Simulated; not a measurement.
## MgO2 under changes of volume

One of the cells (10.390 Å³/atom); the others are scaled copies at fixed shape and fractional positions:

```
Mg O
1.0
     1.60476    0.92651    3.49398
    -1.60476    0.92651    3.49398
     0.00000   -1.85302    3.49398
Mg O
1 2
Cartesian
  0.0000 0.0000 0.0000
  0.0000 0.0000 5.9874
  0.0000 0.0000 4.4945
```

The cell comes from a database or a generator and needn't be the stable form of this composition.

| Quantity | Value |
| --- | --- |
| Program | unnamed code |
| Functional | PBEsol |
| Potentials or basis | built-in PAW |
| Cutoff | 420 eV (not typed: the program's choice for these potentials) |
| k mesh | 10 × 10 × 10 |
| Occupations | fermi-dirac, width 0.05 eV |
| Spin | no spin polarisation |

```tsv
volume (Å³/atom)	energy over the lowest point (meV/atom)	pressure (GPa)	gap on the mesh (eV)	largest force (eV/Å)
9.766	2.64	3.6	2.62	0.006
9.974	0.00	0.5	2.48	0.113
10.182	1.21	-2.3	2.36	0.212
10.390	5.85	-4.8	2.23	0.304
10.598	13.62	-7.1	2.11	0.389
10.805	?	?	?	?
11.013	37.21	-11.0	1.90	0.542
```

**Question.** What does the run at 10.805 Å³/atom give?

**Answer.** Energy over the lowest point 24.16 meV/atom; pressure -9.1 GPa; gap on the mesh 2.00 eV; largest force 0.469 eV/Å.

Worked out: A Birch-Murnaghan fit of order 3 (a polynomial in V^(-2/3)) to the other rows has its minimum at 10.01 Å³/atom with B0 = V·E''(V) = 139 GPa and B' = 4.0 at fixed shape and positions, which overstates the stiffness. It gives 24.13 meV/atom at 10.805 Å³/atom, against the run's 24.16, and -dE/dV = -9.1 GPa, against -9.1. A straight line through the other rows of the gap, of slope -6 eV per unit of ln V (its deformation potential), gives 2.00 eV, against the run's 2.00.

Energies are extrapolated to zero smearing.

Caveats: the PAW data sets come from PBE, with cores solved anew for the run's functional, which leaves a small shift of forces and pressure.

A mesh can miss the band edges.

Run times: 7 timed runs behind this (PBEsol single point; inputs of 3 atoms) took 1.9 to 2.7 s of wall time each (median 2 s), on one thread of Intel Xeon at 2.3 GHz. Launch command: `dft run input.yaml --threads 1 --pin off --max-ram 3584MiB --backend cpu --events-out ev --progress --plain --runs-dir out`. The hosts were shared, so the times are rough. The program was a development build.
